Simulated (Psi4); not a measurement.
# BiCl3 (bismuth trichloride): wB97X-V/def2-SVP (core potential)

What is the vertical ionisation energy of BiCl3 (bismuth trichloride) at wB97X-V/def2-SVP (core potential)? 

The results are computed with Psi4 1.11.

4 further runs of the same task are left out: 2 that didn't finish, 2 set aside as unsound or not needed.

**1. Starting point**

The species is BiCl3 (4 atoms), meant as a singlet with charge 0. As SMILES, `[Cl][Bi]([Cl])[Cl]`. Geometry: relaxed at PBE0-D4/def2-TZVP.

Bond lengths: Cl1–Bi2 2.424 Å, Bi2–Cl3 2.424 Å, Bi2–Cl4 2.424 Å. Angles: Cl1–Bi2–Cl3 98.0°, Cl1–Bi2–Cl4 98.0°, Cl3–Bi2–Cl4 98.0°.

**2. The energy at wB97X-V/def2-SVP (core potential)**

Contents of calc.py:

```python
import psi4

psi4.set_memory('1600 MB')
psi4.set_num_threads(1)
psi4.set_output_file('psi4.out', False)

m = psi4.geometry("""
0 1
Cl     1.048500     0.476400     1.795200
Bi    -0.804600    -0.088800     0.338600
Cl     0.199100    -2.002000    -0.760200
Cl    -0.387500     1.554100    -1.393900
symmetry c1
no_reorient
no_com
""")

psi4.set_options({
    'basis': 'def2-SVP',
    'reference': 'rks',
    'puream': True,
    'e_convergence': 1e-09,
    'd_convergence': 1e-08,
    'scf_type': 'pk',
    'dft_radial_points': 99,
    'dft_spherical_points': 590,
})

energy_value = psi4.energy("wb97x-v")
print(f'total energy {energy_value:.8f} hartree = {energy_value * 27.211386:.5f} eV')
```

The run is started by

```sh
$ python calc.py
```

psi4.out, shortened:

```text
[...]
    !!!  WARNING: ECP capability is in beta. Please check occupations closely.  !!!
[...]
  Running in c1 symmetry.
[...]
  Nuclear repulsion =  381.458221344285221
[...]
  Multiplicity = 1
[...]
  Nalpha       = 37
  Nbeta        = 37
[...]
    Number of basis functions: 80
[...]
   @RKS iter   1: -1594.60711758194907   -2.06144e+00   4.18513e-03 DIIS/ADIIS
[...]
   @RKS iter  12: -1594.67895131190403   -2.27374e-13   2.10400e-09 DIIS
[...]
    Orbital Energies [Eh]
    ---------------------
    Doubly Occupied:
       1A   -101.486432     2A   -101.486387     3A   -101.486378
       4A     -9.550542     5A     -9.550525     6A     -9.550515
       7A     -7.310603     8A     -7.310593     9A     -7.310584
      10A     -7.303522    11A     -7.303519    12A     -7.303508
      13A     -7.303406    14A     -7.303399    15A     -7.303388
      16A     -6.178119    17A     -3.916758    18A     -3.916757
      19A     -3.913141    20A     -1.273699    21A     -1.273697
      22A     -1.266886    23A     -1.266885    24A     -1.264631
      25A     -0.971472    26A     -0.924237    27A     -0.924226
      28A     -0.736731    29A     -0.495434    30A     -0.495424
      31A     -0.471525    32A     -0.433991    33A     -0.433986
      34A     -0.416574    35A     -0.416567    36A     -0.414117
[...]
  @RKS Final Energy: -1594.67895131190403
   => Energetics <=
    Nuclear Repulsion Energy =            381.4582213442852208
    One-Electron Energy =               -3040.0028764886210411
    Two-Electron Energy =                1139.2979169491184166
    DFT Exchange-Correlation Energy =     -75.7266208535904326
    Empirical Dispersion Energy =           0.0000000000000000
    VV10 Nonlocal Energy =                  0.2944077369035663
    Total Energy =                      -1594.6789513119040294
[...]
 Multipole Moments:
 ------------------------------------------------------------------------------------
     Multipole            Electronic (a.u.)      Nuclear  (a.u.)        Total (a.u.)
 ------------------------------------------------------------------------------------
 L = 1.  Multiply by 2.5417464519 to convert [e a0] to [Debye]
 Dipole X            :          5.8035422           -7.3398852           -1.5363430
 Dipole Y            :          2.8057452           -2.9440043           -0.1382592
 Dipole Z            :         -2.5419871            3.1870231            0.6450360
 Magnitude           :                                                    1.6719859
[...]
```

On the terminal:

```text
total energy -1594.67895131 hartree = -43393.42449 eV
```

Run time: 22 s. Hardware: 1 thread of Intel Xeon 6975P-C (Granite Rapids), shared host; peak memory 0.67 GiB.

**3. The doublet cation, same level**

Contents of bicl3.json:

```json
{
 "schema_name": "qcschema_input",
 "schema_version": 1,
 "molecule": {
  "schema_name": "qcschema_molecule",
  "schema_version": 2,
  "symbols": ["Cl", "Bi", "Cl", "Cl"],
  "geometry": [1.98137784, 0.90026553, 3.39243634, -1.52047364, -0.16780768, 0.63986127, 0.37624447, -3.7832317, -1.4365698, -0.73226887, 2.93682337, -2.63408925],
  "molecular_charge": 1,
  "molecular_multiplicity": 2,
  "fix_symmetry": "c1",
  "fix_com": true,
  "fix_orientation": true
 },
 "driver": "energy",
 "model": {
  "method": "wb97x-v",
  "basis": "def2-SVP"
 },
 "keywords": {
  "reference": "uks",
  "puream": true,
  "e_convergence": 1e-09,
  "d_convergence": 1e-08,
  "scf_type": "pk",
  "dft_radial_points": 99,
  "dft_spherical_points": 590,
  "maxiter": 200
 }
}
```

The run is started by

```sh
$ psi4 --qcschema bicl3.json -n 1 --memory 1600MB
```

stdout, shortened:

```text
[...]
    !!!  WARNING: ECP capability is in beta. Please check occupations closely.  !!!
[...]
  Running in c1 symmetry.
[...]
  Nuclear repulsion =  381.458221400995626
[...]
  Multiplicity = 2
[...]
  Nalpha       = 37
  Nbeta        = 36
[...]
    Number of basis functions: 80
[...]
   @UKS iter   1: -1594.18698544243057   -1.63913e+00   3.84506e-03 ADIIS/DIIS
[...]
   @UKS iter  21: -1594.27900718384922   -2.88765e-11   6.01290e-09 DIIS
[...]
   @S^2 Observed:                7.774031744E-01
[...]
  @UKS Final Energy: -1594.27900718384922
   => Energetics <=
    Nuclear Repulsion Energy =            381.4582214009956260
    One-Electron Energy =               -3023.1060294451190202
    Two-Electron Energy =                1122.6001435304233382
    DFT Exchange-Correlation Energy =     -75.5232887093028467
    Empirical Dispersion Energy =           0.0000000000000000
    VV10 Nonlocal Energy =                  0.2919460391537976
    Total Energy =                      -1594.2790071838492167
[...]
 Multipole Moments:
 ------------------------------------------------------------------------------------
     Multipole            Electronic (a.u.)      Nuclear  (a.u.)        Total (a.u.)
 ------------------------------------------------------------------------------------
 L = 1.  Multiply by 2.5417464519 to convert [e a0] to [Debye]
 Dipole X            :          5.6863567           -7.3398852           -1.6535285
 Dipole Y            :          2.7641505           -2.9440042           -0.1798537
 Dipole Z            :         -2.4911805            3.1870231            0.6958426
 Magnitude           :                                                    1.8029700
[...]
```

The result, in JSON:

```text
{
 "driver": "energy",
 "model": {
  "method": "wb97x-v",
  "basis": "def2-SVP"
 },
 "success": true,
 "return_result": -1594.2790071838492,
 "properties": {
  "calcinfo_nbasis": 80,
  "calcinfo_nmo": 80,
  "calcinfo_nalpha": 37,
  "calcinfo_nbeta": 36,
  "calcinfo_natom": 4,
  "nuclear_repulsion_energy": 381.4582214009956,
  "return_energy": -1594.2790071838492,
  "scf_one_electron_energy": -3023.106029445119,
  "scf_two_electron_energy": 1122.6001435304233,
  "scf_vv10_energy": 0.2919460391537976,
  "scf_xc_energy": -75.52328870930285,
  "scf_dipole_moment": [-1.6535285064364542, -0.17985369471014945, 0.6958426170220431],
  "scf_total_energy": -1594.2790071838492,
  "scf_iterations": 21
 }
}
```

It took 38 s on 1 thread of Intel Xeon 6975P-C (Granite Rapids), shared host; peak memory 0.68 GiB.

**4. Summary of results**

At wB97X-V/def2-SVP (core potential):

| quantity | value |
| --- | --- |
| singlet BiCl3: total energy | -1594.67895 Eh |
| singlet BiCl3: dipole moment | 4.25 D |
| singlet BiCl3: HOMO energy | -10.72 eV |
| singlet BiCl3: LUMO energy | -0.04 eV |
| singlet BiCl3: HOMO–LUMO gap | 10.68 eV |
| doublet cation: total energy | -1594.27901 Eh |
| doublet cation: HOMO energy (highest over α and β) | -16.86 eV |
| doublet cation: LUMO energy (lowest over α and β) | -11.03 eV |
| doublet cation: ⟨S²⟩ | 0.777 |
| vertical ionisation energy (to the doublet cation) | 10.883 eV |

**Reading.** Removing an electron at fixed nuclei costs 10.88 eV (251 kcal/mol). −ε(HOMO) before ionisation, 10.72 eV, is 0.16 eV below this ionisation energy.
